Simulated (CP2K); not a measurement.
# PM6 run of CH3BrF2Ge (SMILES [F][GeH2][CH](F)Br)

What is the vertical singlet–triplet gap of CH3BrF2Ge at PM6? 

Program for the calculation: CP2K 2026.2.

3 further runs of the same task are left out: 1 that didn't finish, 2 set aside as unsound or not needed.

### 1 The molecule

CH3BrF2Ge has 8 atoms, charge 0, and is taken as a singlet. As SMILES, `[F][GeH2][CH](F)Br`. Geometry: a GFN2-xTB relaxation, a rough one for these elements and not checked as a minimum. This is one conformer, not always the lowest.

Bond lengths: F1–Ge2 1.743 Å, Ge2–C3 2.011 Å, C3–F4 1.359 Å, C3–Br5 1.949 Å, Ge2–H6 1.505 Å, Ge2–H7 1.501 Å, C3–H8 1.094 Å. Some angles: F1–Ge2–C3 100.8°, Ge2–C3–F4 111.1°, Ge2–C3–Br5 107.5°, F4–C3–Br5 108.9°, F1–Ge2–H6 103.8°, F1–Ge2–H7 104.0°, C3–Ge2–H6 114.6°, C3–Ge2–H7 113.0°, Ge2–C3–H8 114.4°, F4–C3–H8 107.7°.

### 2 Energy and forces at PM6

molecule.xyz

```xyz
8

F     -1.576910     1.401880    -0.213800
Ge    -0.039910     0.907440     0.442120
C      0.062460    -0.985980    -0.226620
F      0.768260    -1.769880     0.629600
Br     0.975000    -0.949180    -1.948570
H     -0.227580     1.036640     1.930060
H      0.948260     1.819400    -0.224630
H     -0.909600    -1.460320    -0.388160
```

cp2k_ase.py

```python
import numpy as np
from ase.io import read
from ase.calculators.cp2k import CP2K

atoms = read("molecule.xyz")
atoms.set_cell([10.6, 11.6, 11.9])
atoms.center()
cp2k_input = """
&FORCE_EVAL
 METHOD QUICKSTEP
 &DFT
  &QS
   METHOD PM6
   EPS_DEFAULT 1.0E-10
   &SE
    &COULOMB
     CUTOFF [angstrom] 50
     RC_RANGE [angstrom] 0
    &END COULOMB
    &EXCHANGE
     CUTOFF [angstrom] 50
     RC_RANGE [angstrom] 0
    &END EXCHANGE
   &END SE
  &END QS
  &POISSON
   PERIODIC NONE
   POISSON_SOLVER ANALYTIC
  &END POISSON
  &SCF
   SCF_GUESS ATOMIC
   EPS_SCF 1.0E-07
   MAX_SCF 30
   &OT
    MINIMIZER DIIS
    PRECONDITIONER FULL_SINGLE_INVERSE
   &END OT
   &OUTER_SCF
    EPS_SCF 1.0E-07
    MAX_SCF 5
   &END OUTER_SCF
  &END SCF
  &PRINT
   &MOMENTS
    PERIODIC F
    REFERENCE COM
    MAX_MOMENT 1
   &END MOMENTS
   &MO_CUBES
    NLUMO 5
    NHOMO -1
    WRITE_CUBE F
   &END MO_CUBES
   &HIRSHFELD OFF
   &END HIRSHFELD
  &END PRINT
 &END DFT
 &SUBSYS
 &END SUBSYS
&END FORCE_EVAL
"""
calc = CP2K(command="cp2k.psmp -s", label="mol", inp=cp2k_input, basis_set=None, basis_set_file=None, potential_file=None, pseudo_potential=None, xc=None, cutoff=None, max_scf=None, charge=None, uks=False,
            force_eval_method=None, print_level="LOW", poisson_solver=None, stress_tensor=False)
atoms.calc = calc
print("E / eV:", round(atoms.get_potential_energy(), 6))
forces = atoms.get_forces()
print(np.array2string(forces, precision=5, suppress_small=True))
print("largest force / (eV/A): %.4f" % np.linalg.norm(forces, axis=1).max())
```

The run is started by

```sh
$ OMP_NUM_THREADS=1 python cp2k_ase.py
```

The program printed:

```text
E / eV: -1414.04041
[[-0.69272  0.13979 -0.28515]
 [ 0.47254 -0.56372  0.42559]
 [ 0.26826  0.84844  0.43736]
 [-0.11162  0.16104  0.3258 ]
 [ 0.32979 -0.12582 -0.83252]
 [ 0.02567 -0.20531  0.02715]
 [ 0.13625 -0.08437 -0.1148 ]
 [-0.42817 -0.17006  0.01657]]
largest force / (eV/A): 0.9915
```

mol.out:

```text
CP2K| version string:                                       CP2K version 2026.2
 CP2K| Input file name                                                   mol.inp

 GLOBAL| Basis set file name                                           BASIS_SET
 GLOBAL| Potential file name                                           POTENTIAL
 GLOBAL| Coordinate file name                                      __STD_INPUT__
 GLOBAL| Method name                                                        CP2K
 GLOBAL| Project name                                                        mol
 GLOBAL| Run type                                                   ENERGY_FORCE
 GLOBAL| FFT library                                                       FFTW3
 GLOBAL| Diagonalization library                                       ScaLAPACK
 GLOBAL| Global print level                                                  LOW
 GLOBAL| Total number of message passing processes                             1
 GLOBAL| Number of threads for this process                                    1
 GLOBAL| CPU model name                                                  UNKNOWN

 GENERATE|  Preliminary Number of Bonds generated:                             0
 GENERATE|  Achieved consistency in connectivity generation.

[... 3 lines left out ...]
 *** WARNING in qs_kind_types.F:2264 :: Information provided in the input ***
[... 5 lines left out ...]
 *** WARNING in qs_kind_types.F:2264 :: Information provided in the input ***
[... 72 lines left out ...]
  Step     Update method      Time    Convergence         Total energy    Change
[... 17 lines left out ...]
  Heat of formation [kcal/mol]:                               -96.60819746802407
[... 15 lines left out ...]
  Step     Update method      Time    Convergence         Total energy    Change
[... 14 lines left out ...]
  Total energy [eV]:                                        -1414.04040972609846
[... 4 lines left out ...]
  outer SCF iter =    2 RMS gradient =   0.73E-07 energy =        -51.9650311495
[... 2 lines left out ...]
 SE_DIPOLE| Dipole type                                             non-periodic
[... 1 line left out ...]
 SE_DIPOLE| Moment [Debye]         -1.34602552      -0.84307593      -1.93147333
[... 2 lines left out ...]
 *** WARNING in qs_scf_post_se.F:140 :: Printing of MO cube files not ***
[... 28 lines left out ...]
 -------------------------------------------------------------------------------
```

Run time: 1.4 s. Hardware: 1 thread of Arm Neoverse V1, shared host.

### 3 The triplet, same level

molecule.xyz is that of step 2.

calc.py

```python
import numpy as np
from ase.io import read
from ase.calculators.cp2k import CP2K

atoms = read("molecule.xyz")
atoms.set_cell([10.6, 11.6, 11.9])
atoms.center()
inp = """
&FORCE_EVAL
  METHOD QUICKSTEP
  &DFT
    CHARGE 0
    MULTIPLICITY 3
    UKS T
    &QS
      METHOD PM6
      EPS_DEFAULT 1.0E-10
      &SE
        &COULOMB
          CUTOFF [angstrom] 50
          RC_RANGE [angstrom] 0
        &END COULOMB
        &EXCHANGE
          CUTOFF [angstrom] 50
          RC_RANGE [angstrom] 0
        &END EXCHANGE
      &END SE
    &END QS
    &POISSON
      PERIODIC NONE
      POISSON_SOLVER ANALYTIC
    &END POISSON
    &SCF
      SCF_GUESS ATOMIC
      EPS_SCF 1.0E-07
      MAX_SCF 40
      &OT ON
        MINIMIZER DIIS
        PRECONDITIONER FULL_ALL
      &END OT
      &OUTER_SCF
        EPS_SCF 1.0E-07
        MAX_SCF 5
      &END OUTER_SCF
    &END SCF
    &PRINT
      &MOMENTS
        PERIODIC F
        REFERENCE COM
        MAX_MOMENT 1
      &END MOMENTS
      &MO_CUBES
        NLUMO 1
        NHOMO -1
        WRITE_CUBE F
      &END MO_CUBES
      &HIRSHFELD OFF
      &END HIRSHFELD
    &END PRINT
  &END DFT
  &SUBSYS
  &END SUBSYS
&END FORCE_EVAL
"""
calculator = CP2K(command="cp2k.psmp -s", label="gas", inp=inp, basis_set=None, basis_set_file=None, potential_file=None, pseudo_potential=None, xc=None, cutoff=None, max_scf=None, charge=None, uks=False,
            force_eval_method=None, print_level="LOW", poisson_solver=None, stress_tensor=False)
atoms.calc = calculator
e = atoms.get_potential_energy()
f = atoms.get_forces()
print(f"energy = {e:.6f} eV")
print("forces (eV/angstrom):")
for s, v in zip(atoms.get_chemical_symbols(), f):
    print(f"{s:2s} {v[0]:10.5f} {v[1]:10.5f} {v[2]:10.5f}")
```

The run is started by

```sh
$ OMP_NUM_THREADS=1 python calc.py
```

The program printed:

```text
energy = -1411.287231 eV
forces (eV/angstrom):
F    -0.73345    0.23063   -0.31284
Ge    0.60851   -0.76929    0.00370
C    -0.41836   -0.15936    1.83084
F    -0.22501    0.44836    0.29129
Br    0.90776    0.31541   -1.89250
H     0.05046   -0.25311    0.02183
H     0.13083    0.01916   -0.06784
H    -0.32075    0.16821    0.12553
```

gas.out:

```text
CP2K| version string:                                       CP2K version 2026.2
 CP2K| Input file name                                                   gas.inp

 GLOBAL| Basis set file name                                           BASIS_SET
 GLOBAL| Potential file name                                           POTENTIAL
 GLOBAL| Coordinate file name                                      __STD_INPUT__
 GLOBAL| Method name                                                        CP2K
 GLOBAL| Project name                                                        gas
 GLOBAL| Run type                                                   ENERGY_FORCE
 GLOBAL| FFT library                                                       FFTW3
 GLOBAL| Diagonalization library                                       ScaLAPACK
 GLOBAL| Global print level                                                  LOW
 GLOBAL| Total number of message passing processes                             1
 GLOBAL| Number of threads for this process                                    1
 GLOBAL| CPU model name                                                  UNKNOWN

 GENERATE|  Preliminary Number of Bonds generated:                             0
 GENERATE|  Achieved consistency in connectivity generation.

[... 3 lines left out ...]
 *** WARNING in qs_kind_types.F:2264 :: Information provided in the input ***
[... 5 lines left out ...]
 *** WARNING in qs_kind_types.F:2264 :: Information provided in the input ***
[... 79 lines left out ...]
  Step     Update method      Time    Convergence         Total energy    Change
[... 17 lines left out ...]
  Heat of formation [kcal/mol]:                               -35.23903189250545
[... 14 lines left out ...]
  Step     Update method      Time    Convergence         Total energy    Change
[... 14 lines left out ...]
  Total energy [eV]:                                        -1411.28723064763221
[... 4 lines left out ...]
  outer SCF iter =    2 RMS gradient =   0.92E-07 energy =        -51.8638536756
[... 2 lines left out ...]
 SE_DIPOLE| Dipole type                                             non-periodic
[... 1 line left out ...]
 SE_DIPOLE| Moment [Debye]         -1.92920393      -0.78657373      -0.57950404
[... 2 lines left out ...]
 *** WARNING in qs_scf_post_se.F:140 :: Printing of MO cube files not ***
[... 28 lines left out ...]
 -------------------------------------------------------------------------------
```

It took 1.8 s on 1 thread of Arm Neoverse V1, shared host.

### 4 Outcome

Level: PM6.

```
                                        quantity           value
                           singlet: total energy    -51.96503 Eh
                          singlet: dipole moment          2.50 D
                      singlet: heat of formation  -98.7 kcal/mol
                           triplet: total energy    -51.86385 Eh
                          triplet: dipole moment          2.16 D
                      triplet: heat of formation  -35.3 kcal/mol
vertical energy of the triplet above the singlet        2.753 eV
```

What this shows: At this shape the triplet lies 2.75 eV (266 kJ/mol) above the singlet.
